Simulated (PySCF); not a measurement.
# C₄H₁₀N₂OSi: a tour of settings

Aim: see how C₄H₁₀N₂OSi (`C=CC(=O)N[Si@@H](C)N`) answers to the choice of functional, basis, grid and SCF options.

The runs use PySCF 2.14.0, with density-fitted response routines of our own; the level of theory stands in each step. All values are computed, except where a source is named. Atoms are numbered from 0 throughout.

### Step 1. The molecule as given

18 atoms, charge 0, multiplicity 1; geometry from: GFN2-xTB.

Bonds of the start (Å): C0–C1 1.32, C1–C2 1.48, C2–O3 1.22, C2–N4 1.35, N4–Si5 1.76, Si5–C6 1.89, Si5–N7 1.72, C0–H8 1.08, C0–H9 1.08, C1–H10 1.08, N4–H11 1.01, Si5–H12 1.47, C6–H13 1.08, C6–H14 1.08, C6–H15 1.08, N7–H16 1.01, N7–H17 1.01.

### Step 2. J couplings: PBE0/3-21G

Job settings and geometry (Å):

```
{"job": {"kind": "j", "xc": "PBE0", "basis": "3-21G", "scf": {"guess": "atom"}}, "charge": 0, "multiplicity": 1}
C      3.652506    -0.035726     0.057834
C      2.488424     0.575509    -0.100613
C      1.209627    -0.169210    -0.012425
O      1.146812    -1.370131     0.193423
N      0.079881     0.548724    -0.173459
Si    -1.442369    -0.323891    -0.059310
C     -2.813531     0.937989    -0.389757
N     -1.435285    -1.442951    -1.365339
H      4.594628     0.482259    -0.000948
H      3.675988    -1.094649     0.257438
H      2.422336     1.636484    -0.300619
H      0.156246     1.536395    -0.349529
H     -1.521510    -0.834363     1.313676
H     -2.786241     1.758323     0.319098
H     -2.752362     1.354853    -1.389182
H     -3.781037     0.459859    -0.292648
H     -2.272597    -1.962778    -1.573510
H     -0.630272    -2.050379    -1.410547
```

With the program's defaults for keys left out, this is: PBE0/3-21G indirect spin-spin coupling, non-relativistic, gas phase.

Command:

```
OMP_NUM_THREADS=1 python probes_run.py task.json out
```

One launch serves the whole session: the jobs run in the order shown.

What it wrote:

```text
final grid: 143672 points
cycle   1  E = -628.4217251376  dE =  2.277e+00  |g| = 1.323e+00  |ddm| = 4.371e+00
cycle   2  E = -628.2438073526  dE =  1.779e-01  |g| = 1.585e+00  |ddm| = 2.953e+00
cycle   3  E = -628.7589983044  dE = -5.152e-01  |g| = 3.653e-01  |ddm| = 2.093e+00
cycle   4  E = -628.7852183505  dE = -2.622e-02  |g| = 9.075e-02  |ddm| = 4.602e-01
cycle   5  E = -628.7867671251  dE = -1.549e-03  |g| = 3.074e-02  |ddm| = 1.239e-01
cycle   6  E = -628.7869860598  dE = -2.189e-04  |g| = 4.721e-03  |ddm| = 3.474e-02
cycle   7  E = -628.7869915013  dE = -5.442e-06  |g| = 1.436e-03  |ddm| = 6.458e-03
cycle   8  E = -628.7869920086  dE = -5.073e-07  |g| = 4.066e-04  |ddm| = 2.266e-03
cycle   9  E = -628.7869920457  dE = -3.709e-08  |g| = 1.808e-04  |ddm| = 5.739e-04
cycle  10  E = -628.7869920541  dE = -8.376e-09  |g| = 2.243e-05  |ddm| = 2.070e-04
cycle  11  E = -628.7869920542  dE = -1.432e-10  |g| = 1.128e-05  |ddm| = 4.629e-05
converged SCF energy = -628.7869920542

Indirect spin-spin couplings (Hz)
  i      j    bonds     total        FC       PSO       DSO        SD
  0 C    1 C    1     61.986    68.633    -6.817     0.170         -
  0 C    2 C    2     -3.040    -3.241     0.186     0.016         -
  0 C    3 O    3     -1.469    -1.305    -0.163    -0.000         -
  0 C    4 N    3     -0.973    -0.552    -0.247     0.029    -0.203
  0 C    5 Si   4     -0.228    -0.268    -0.012     0.042     0.011
  0 C    8 H    1    116.650   115.869     0.109     0.673         -
  0 C    9 H    1    119.182   118.406     0.038     0.737         -
  0 C   10 H    2     -6.889    -5.085    -1.303    -0.501         -
  1 C    2 C    1     48.624    49.513    -1.231     0.341         -
  1 C    3 O    2     -1.983    -1.877    -0.121     0.015         -
  1 C    4 N    2     -5.443    -5.557     0.063    -0.015     0.066
  1 C    5 Si   3     -2.093    -2.022    -0.051     0.040    -0.059
  1 C    7 N    4     -0.162    -0.172    -0.004     0.015    -0.001
  1 C    8 H    2     -6.036    -4.254    -1.299    -0.484         -
  1 C    9 H    2     -8.858    -6.927    -1.535    -0.396         -
  1 C   10 H    1    112.710   111.281     0.390     1.039         -
  1 C   11 H    3      0.807     0.658    -0.085     0.233         -
  1 C   15 H    5      0.172     0.313     0.069    -0.210         -
  2 C    3 O    1     19.768     9.863    10.082    -0.177         -
  2 C    4 N    1    -10.490   -12.864     2.457    -0.157     0.075
  2 C    5 Si   2      0.764     0.728     0.007    -0.018     0.048
  2 C    6 C    3      1.215     1.251     0.026    -0.061         -
  2 C    7 N    3      0.078     0.075     0.006    -0.004     0.002
  2 C    8 H    3      8.555     8.808     0.099    -0.352         -
  2 C    9 H    3      5.825     5.859    -0.195     0.160         -
  2 C   10 H    2      0.695     0.871    -0.219     0.043         -
  2 C   11 H    2     -0.634     0.648    -1.033    -0.249         -
  2 C   12 H    3      0.113     0.246    -0.161     0.028         -
  2 C   13 H    4     -0.252    -0.109     0.026    -0.169         -
  2 C   14 H    4     -0.284    -0.141     0.031    -0.173         -
  2 C   15 H    4      0.216     0.464     0.057    -0.305         -
  2 C   16 H    4     -0.405    -0.086     0.061    -0.380         -
  3 O    4 N    2      1.562     2.850    -2.041    -0.004     0.756
  3 O    5 Si   3      0.480    -0.007     0.310     0.019     0.159
  3 O    6 C    4     -0.164    -0.228     0.026     0.038         -
  3 O    7 N    4      0.537     0.602    -0.056     0.010    -0.019
  3 O    8 H    4      0.379     0.413    -0.223     0.188         -
  3 O    9 H    4      0.288     0.420     0.048    -0.180         -
  3 O   10 H    3     -0.611    -0.965     0.060     0.294         -
  3 O   11 H    3      0.818    -0.710     1.131     0.397         -
  3 O   12 H    4     -0.769    -0.751     0.096    -0.114         -
  3 O   13 H    5      0.190     0.025     0.036     0.129         -
  3 O   15 H    5      0.192     0.033     0.020     0.139         -
  3 O   16 H    5     -0.183    -0.316    -0.006     0.140         -
  3 O   17 H    5     -0.269     0.061    -0.002    -0.329         -
  4 N    5 Si   1     12.722    13.330    -1.053     0.062     0.383
  4 N    6 C    2     -1.247    -1.282     0.042    -0.006    -0.002
  4 N    7 N    2      1.439     1.416     0.013     0.001     0.008
  4 N    9 H    4      0.199     0.172    -0.080     0.108    -0.001
  4 N   10 H    3      0.238     0.271     0.037    -0.086     0.016
  4 N   11 H    1    -58.127   -55.353    -2.215    -0.597     0.039
  4 N   12 H    2     -2.915    -2.965     0.026     0.020     0.003
  4 N   13 H    3     -0.120    -0.074    -0.008    -0.043     0.005
  4 N   14 H    3     -0.020     0.014    -0.005    -0.034     0.005
  4 N   15 H    3     -2.504    -2.602    -0.038     0.142    -0.007
  4 N   16 H    3     -1.684    -1.844    -0.041     0.206    -0.006
  4 N   17 H    3      0.237     0.235     0.016    -0.022     0.007
  5 Si   6 C    1    -39.704   -39.891     1.264    -0.102    -0.975
  5 Si   7 N    1     12.464    14.202    -1.946     0.047     0.161
  5 Si   8 H    5     -0.188    -0.278    -0.069     0.168    -0.010
  5 Si  11 H    2     -1.875    -2.448     0.339     0.251    -0.017
  5 Si  12 H    1   -135.103  -135.807     1.495    -0.513    -0.279
  5 Si  13 H    2      4.466     4.280     0.244     0.046    -0.103
  5 Si  14 H    2      6.555     6.325     0.234     0.050    -0.054
  5 Si  15 H    2      4.874     4.776     0.202     0.031    -0.136
  5 Si  16 H    2     -2.271    -3.061     0.609     0.267    -0.087
  5 Si  17 H    2      2.695     1.831     0.672     0.191     0.000
  6 C    7 N    2     -3.884    -3.952     0.064     0.007    -0.003
  6 C   11 H    3      0.752     0.653    -0.026     0.125         -
  6 C   12 H    2      9.444     9.661    -0.026    -0.192         -
  6 C   13 H    1     92.090    89.702     1.613     0.776         -
  6 C   14 H    1     97.064    94.789     1.495     0.781         -
  6 C   15 H    1     91.259    88.863     1.621     0.775         -
  6 C   16 H    3     -0.286    -0.260     0.023    -0.050         -
  6 C   17 H    3      4.265     4.664     0.103    -0.501         -
  7 N   11 H    3     -0.087    -0.181    -0.053     0.153    -0.007
  7 N   12 H    2     -1.092    -1.267     0.014     0.148     0.013
  7 N   13 H    3     -2.827    -2.983    -0.015     0.174    -0.002
  7 N   14 H    3     -0.302    -0.285     0.001    -0.015    -0.003
  7 N   15 H    3      0.315     0.312    -0.027     0.019     0.011
  7 N   16 H    1    -50.457   -47.439    -2.564    -0.432    -0.021
  7 N   17 H    1    -51.783   -49.184    -2.174    -0.449     0.025
  8 H    9 H    2     -5.532    -3.646     1.426    -3.313         -
  8 H   10 H    3      8.353     9.144    -0.143    -0.647         -
  8 H   11 H    5     -0.230     0.225     0.330    -0.785         -
  8 H   12 H    6     -0.635    -0.149     0.249    -0.736         -
  8 H   13 H    7     -0.318    -0.004     0.161    -0.475         -
  8 H   14 H    7     -0.321     0.001     0.164    -0.487         -
  8 H   15 H    7     -0.412     0.037     0.223    -0.672         -
  8 H   16 H    7     -0.612    -0.027     0.283    -0.868         -
  8 H   17 H    7     -0.313     0.002     0.188    -0.504         -
  9 H   10 H    3     11.090    13.669     0.536    -3.115         -
  9 H   11 H    5     -0.720     0.104     0.487    -1.311         -
  9 H   12 H    6     -0.376    -0.133     0.123    -0.367         -
  9 H   13 H    7     -0.396    -0.002     0.186    -0.580         -
  9 H   14 H    7     -0.397     0.003     0.190    -0.590         -
  9 H   15 H    7     -0.451     0.009     0.209    -0.669         -
  9 H   16 H    7     -0.524    -0.030     0.218    -0.712         -
  9 H   17 H    7      0.167     0.003    -0.061     0.226         -
 10 H   11 H    4      1.435    -0.166    -0.908     2.509         -
 10 H   12 H    5     -0.494     0.054     0.278    -0.827         -
 10 H   15 H    6     -0.487    -0.019     0.252    -0.721         -
 10 H   16 H    6     -0.758    -0.005     0.361    -1.114         -
 10 H   17 H    6     -0.409    -0.015     0.251    -0.646         -
 11 H   12 H    3      0.171     1.676     0.431    -1.936         -
 11 H   13 H    4      0.605    -0.045    -0.319     0.968         -
 11 H   14 H    4      0.496    -0.047    -0.266     0.809         -
 11 H   15 H    4     -0.905    -0.067     0.430    -1.267         -
 11 H   16 H    4     -1.134     0.379     0.556    -2.070         -
 11 H   17 H    4     -1.267    -0.064     0.454    -1.658         -
 12 H   13 H    3     -0.520    -0.281     0.006    -0.245         -
 12 H   14 H    3      3.710     5.470     0.471    -2.230         -
 12 H   15 H    3     -0.279     0.029     0.022    -0.330         -
 12 H   16 H    3     -2.294    -1.282     0.190    -1.202         -
 12 H   17 H    3     -2.068    -1.205     0.095    -0.958         -
 13 H   14 H    2    -14.102   -12.981     1.134    -2.256         -
 13 H   15 H    2    -15.161   -14.079     1.160    -2.241         -
 13 H   16 H    4     -1.184    -0.127     0.447    -1.503         -
 13 H   17 H    4      0.212     1.648     0.514    -1.950         -
 14 H   15 H    2    -14.761   -13.671     1.136    -2.227         -
 14 H   17 H    4     -1.297    -0.219     0.386    -1.463         -
 15 H   16 H    4      0.380    -0.017    -0.245     0.642         -
 15 H   17 H    4     -1.598    -0.360     0.463    -1.700         -
 16 H   17 H    2    -10.006    -8.418     2.364    -3.953         -
```

Wall time 23 s (1 thread of Arm Neoverse V1, shared host); peak memory 0.64 GiB.

This basis has no tight s functions, so the Fermi-contact terms are rough.

A choice of the couplings up to four bonds, sorted by the number of bonds, with means over like pairs; isotopes 13C, 1H, 15N, 17O, 29Si:

```csv
pair,bonds,J (Hz),Fermi contact (Hz),dihedral (°)
Si5–H12,1,-135.1,-135.8,–
C0–H9,1,119.2,118.4,–
C0–H8,1,116.7,115.9,–
C1–H10,1,112.7,111.3,–
C6–H13,1,93.5,91.1,–
C0–C1,1,62.0,68.6,–
N4–H11,1,-58.1,-55.4,–
N7–H16,1,-51.1,-48.3,–
C1–C2,1,48.6,49.5,–
H13–H14,2,-14.7,-13.6,–
H16–H17,2,-10.0,-8.4,–
C6–H12,2,9.4,9.7,–
C1–H9,2,-8.9,-6.9,–
C0–H10,2,-6.9,-5.1,–
C1–H8,2,-6.0,-4.3,–
H8–H9,2,-5.5,-3.6,–
C1–N4,2,-5.4,-5.6,–
Si5–H13,2,5.3,5.1,–
H9–H10,3,11.1,13.7,180
C2–H8,3,8.6,8.8,-180
H8–H10,3,8.4,9.1,0
C2–H9,3,5.8,5.9,0
H12–H16,3,-2.2,-1.2,69
C1–Si5,3,-2.1,-2.0,-180
C6–H16,3,2.0,2.2,–
C0–O3,3,-1.5,-1.3,-1
C2–C6,3,1.2,1.3,-178
H10–H11,4,1.4,-0.2,–
H11–H16,4,-1.2,0.2,–
```

The spin-dipole term was solved for some atoms only; pairs without it lack that part.

The response was solved for the nuclei of C, H, N, Si alone, so couplings that need other nuclei can be missing.

Quadrupole couplings from the field gradients of the same density:

```
atom  isotope  eQq/h (MHz)     η
  O3      17O        8.015  0.20
  N7      14N       -4.206  0.20
  N4      14N       -3.315  0.41
```

### Step 3. Spin-spin couplings: mPW1PW91/6-31G* in tetrahydrofuran

Settings changed since step 2:

```diff
@@ -1,2 +1,2 @@
-{"job": {"kind": "j", "xc": "PBE0", "basis": "3-21G", "scf": {"guess": "atom"}}, "charge": 0, "multiplicity": 1}
+{"job": {"kind": "j", "xc": "mPW1PW91", "basis": "6-31G*", "solvent": "tetrahydrofuran", "scf": {"conv": 1e-06}}, "charge": 0, "multiplicity": 1}
 C      3.652506    -0.035726     0.057834
```

Level: mPW1PW91/6-31G* indirect spin-spin coupling, non-relativistic, IEF-PCM tetrahydrofuran.

What it wrote:

```text
final grid: 143672 points
cycle   1  E = -632.4521002805  dE =  1.084e+00  |g| = 9.266e-01  |ddm| = 3.955e+00
cycle   2  E = -632.1326326840  dE =  3.195e-01  |g| = 1.561e+00  |ddm| = 2.271e+00
cycle   3  E = -632.6154748361  dE = -4.828e-01  |g| = 2.646e-01  |ddm| = 1.670e+00
cycle   4  E = -632.6301157016  dE = -1.464e-02  |g| = 6.101e-02  |ddm| = 2.585e-01
cycle   5  E = -632.6307934998  dE = -6.778e-04  |g| = 2.260e-02  |ddm| = 6.164e-02
cycle   6  E = -632.6309181149  dE = -1.246e-04  |g| = 3.446e-03  |ddm| = 2.146e-02
cycle   7  E = -632.6309206038  dE = -2.489e-06  |g| = 1.293e-03  |ddm| = 3.663e-03
cycle   8  E = -632.6309209710  dE = -3.672e-07  |g| = 2.894e-04  |ddm| = 1.326e-03
converged SCF energy = -632.6309209710

Indirect spin-spin couplings (Hz)
  i      j    bonds     total        FC       PSO       DSO        SD
  0 C    1 C    1     87.551    95.866    -8.472     0.156         -
  0 C    2 C    2     -2.094    -2.417     0.309     0.014         -
  0 C    3 O    3     -1.959    -1.769    -0.193     0.002         -
  0 C    4 N    3     -1.667    -1.033    -0.331     0.030    -0.334
  0 C    5 Si   4     -0.327    -0.373    -0.010     0.042     0.015
  0 C    8 H    1    168.096   167.736    -0.259     0.618         -
  0 C    9 H    1    166.898   166.474    -0.275     0.698         -
  0 C   10 H    2     -5.462    -3.695    -1.235    -0.531         -
  0 C   11 H    4      0.151     0.099     0.330    -0.277         -
  0 C   12 H    5      0.288     0.358     0.092    -0.162         -
  1 C    2 C    1     74.780    76.091    -1.652     0.340         -
  1 C    3 O    2     -2.559    -2.601     0.021     0.021         -
  1 C    4 N    2     -5.696    -5.867     0.064    -0.014     0.122
  1 C    5 Si   3     -2.538    -2.459    -0.056     0.040    -0.063
  1 C    8 H    2     -5.183    -3.408    -1.268    -0.507         -
  1 C    9 H    2     -8.022    -6.108    -1.495    -0.419         -
  1 C   10 H    1    161.643   160.688    -0.028     0.983         -
  1 C   11 H    3      0.636     0.566    -0.161     0.231         -
  1 C   15 H    5      0.218     0.316     0.113    -0.211         -
  2 C    3 O    1      4.822    -6.147    11.119    -0.150         -
  2 C    4 N    1    -19.451   -22.457     3.207    -0.150    -0.052
  2 C    5 Si   2      0.558     0.505     0.025    -0.017     0.045
  2 C    6 C    3      1.480     1.496     0.046    -0.062         -
  2 C    7 N    3      0.016     0.009     0.008    -0.004     0.004
  2 C    8 H    3     10.528    10.688     0.197    -0.357         -
  2 C    9 H    3      6.714     6.789    -0.232     0.157         -
  2 C   10 H    2      3.643     3.921    -0.315     0.038         -
  2 C   11 H    2      1.098     2.417    -1.042    -0.277         -
  2 C   12 H    3      0.215     0.358    -0.161     0.017         -
  2 C   13 H    4     -0.231    -0.135     0.074    -0.171         -
  2 C   14 H    4     -0.270    -0.177     0.081    -0.174         -
  2 C   15 H    4      0.544     0.731     0.122    -0.309         -
  2 C   16 H    4     -0.244    -0.026     0.172    -0.391         -
  3 O    4 N    2      1.782     3.231    -2.122    -0.007     0.680
  3 O    5 Si   3      0.918     0.368     0.361     0.018     0.171
  3 O    7 N    4      0.499     0.567    -0.058     0.010    -0.021
  3 O    8 H    4      0.459     0.523    -0.259     0.195         -
  3 O    9 H    4      0.476     0.562     0.095    -0.181         -
  3 O   10 H    3     -1.143    -1.532     0.081     0.309         -
  3 O   11 H    3     -0.905    -2.247     0.926     0.416         -
  3 O   12 H    4     -0.952    -0.928     0.087    -0.111         -
  3 O   15 H    5      0.152     0.033    -0.022     0.141         -
  3 O   16 H    5     -0.289    -0.368    -0.064     0.143         -
  4 N    5 Si   1     20.697    21.432    -1.271     0.062     0.475
  4 N    6 C    2     -1.711    -1.771     0.065    -0.006     0.001
  4 N    7 N    2      1.242     1.235    -0.000     0.001     0.006
  4 N    9 H    4      0.248     0.268    -0.125     0.111    -0.006
  4 N   10 H    3      0.183     0.190     0.041    -0.081     0.033
  4 N   11 H    1    -80.484   -77.672    -2.043    -0.535    -0.233
  4 N   12 H    2     -3.737    -3.838     0.076     0.024     0.002
  4 N   13 H    3      0.008     0.018     0.027    -0.044     0.007
  4 N   14 H    3      0.098     0.098     0.028    -0.035     0.007
  4 N   15 H    3     -2.718    -2.813    -0.041     0.143    -0.007
  4 N   16 H    3     -1.917    -2.032    -0.082     0.209    -0.012
  4 N   17 H    3      0.212     0.196     0.027    -0.021     0.010
  5 Si   6 C    1    -64.177   -64.442     1.552    -0.100    -1.186
  5 Si   7 N    1     19.684    21.629    -2.225     0.045     0.236
  5 Si   8 H    5     -0.321    -0.397    -0.084     0.170    -0.011
  5 Si  11 H    2     -4.033    -4.714     0.443     0.263    -0.025
  5 Si  12 H    1   -198.351  -198.570     1.175    -0.475    -0.481
  5 Si  13 H    2      5.407     5.337     0.166     0.053    -0.149
  5 Si  14 H    2      7.885     7.619     0.299     0.056    -0.089
  5 Si  15 H    2      6.336     6.388     0.100     0.037    -0.189
  5 Si  16 H    2     -3.268    -4.022     0.574     0.284    -0.104
  5 Si  17 H    2      3.184     2.238     0.766     0.208    -0.028
  6 C    7 N    2     -4.023    -4.116     0.085     0.007     0.001
  6 C   11 H    3      0.574     0.519    -0.069     0.124         -
  6 C   12 H    2     12.344    12.621    -0.074    -0.203         -
  6 C   13 H    1    132.491   130.289     1.485     0.717         -
  6 C   14 H    1    137.029   134.896     1.402     0.730         -
  6 C   15 H    1    130.871   128.633     1.521     0.716         -
  6 C   16 H    3     -0.378    -0.342     0.016    -0.052         -
  6 C   17 H    3      4.925     5.221     0.212    -0.509         -
  7 N   11 H    3     -0.242    -0.321    -0.073     0.155    -0.002
  7 N   12 H    2     -2.270    -2.452     0.030     0.158    -0.005
  7 N   13 H    3     -3.222    -3.358    -0.035     0.175    -0.004
  7 N   14 H    3     -0.197    -0.212     0.034    -0.017    -0.002
  7 N   15 H    3      0.381     0.360    -0.013     0.020     0.015
  7 N   16 H    1    -70.940   -67.568    -2.684    -0.365    -0.323
  7 N   17 H    1    -70.471   -67.316    -2.481    -0.393    -0.281
  8 H    9 H    2     -4.304    -2.858     1.997    -3.443         -
  8 H   10 H    3     10.661    11.373    -0.014    -0.697         -
  8 H   12 H    6     -0.534    -0.213     0.426    -0.747         -
  8 H   13 H    7     -0.223    -0.008     0.264    -0.479         -
  8 H   14 H    7     -0.221    -0.001     0.271    -0.491         -
  8 H   15 H    7     -0.269     0.048     0.363    -0.680         -
  8 H   16 H    7     -0.438    -0.063     0.507    -0.882         -
  8 H   17 H    7     -0.196     0.002     0.310    -0.508         -
  9 H   10 H    3     15.899    17.720     1.359    -3.180         -
  9 H   11 H    5     -0.343     0.155     0.836    -1.334         -
  9 H   12 H    6     -0.320    -0.192     0.244    -0.372         -
  9 H   13 H    7     -0.272    -0.004     0.316    -0.584         -
  9 H   14 H    7     -0.267     0.003     0.323    -0.593         -
  9 H   15 H    7     -0.311     0.012     0.351    -0.674         -
  9 H   16 H    7     -0.356    -0.063     0.431    -0.724         -
  9 H   17 H    7      0.157     0.003    -0.082     0.236         -
 10 H   11 H    4      0.705    -0.273    -1.551     2.529         -
 10 H   12 H    5     -0.308     0.079     0.455    -0.842         -
 10 H   15 H    6     -0.359    -0.024     0.393    -0.727         -
 10 H   16 H    6     -0.473     0.009     0.649    -1.131         -
 10 H   17 H    6     -0.268    -0.016     0.400    -0.652         -
 11 H   12 H    3      0.868     2.025     0.835    -1.992         -
 11 H   13 H    4      0.365    -0.013    -0.592     0.970         -
 11 H   14 H    4      0.285    -0.018    -0.506     0.809         -
 11 H   15 H    4     -0.649    -0.018     0.659    -1.290         -
 11 H   16 H    4     -0.517     0.501     1.087    -2.106         -
 11 H   17 H    4     -0.840    -0.070     0.919    -1.690         -
 12 H   13 H    3     -0.914    -0.591    -0.045    -0.278         -
 12 H   14 H    3      4.884     6.396     0.764    -2.276         -
 12 H   15 H    3     -0.602    -0.219    -0.018    -0.365         -
 12 H   16 H    3     -2.300    -1.366     0.330    -1.265         -
 12 H   17 H    3     -1.985    -1.132     0.164    -1.017         -
 13 H   14 H    2    -17.746   -16.913     1.546    -2.378         -
 13 H   15 H    2    -19.300   -18.500     1.572    -2.372         -
 13 H   16 H    4     -0.930    -0.129     0.729    -1.529         -
 13 H   17 H    4      1.510     2.575     0.914    -1.979         -
 14 H   15 H    2    -18.604   -17.796     1.544    -2.352         -
 14 H   17 H    4     -0.926    -0.207     0.767    -1.487         -
 15 H   16 H    4      0.249     0.047    -0.440     0.643         -
 15 H   17 H    4     -1.237    -0.385     0.880    -1.732         -
 16 H   17 H    2    -11.292   -10.511     3.477    -4.258         -
```

Run time: 38 s. Hardware: 1 thread of Arm Neoverse V1, shared host; peak memory 0.94 GiB.

This basis has no tight s functions, so the Fermi-contact terms are rough.

This run: J(Si5,H12) -198.4 Hz, J(C0,H8) 168.1 Hz, J(C0,H9) 166.9 Hz (means over like pairs).

(Continued in part 2 of 2.)
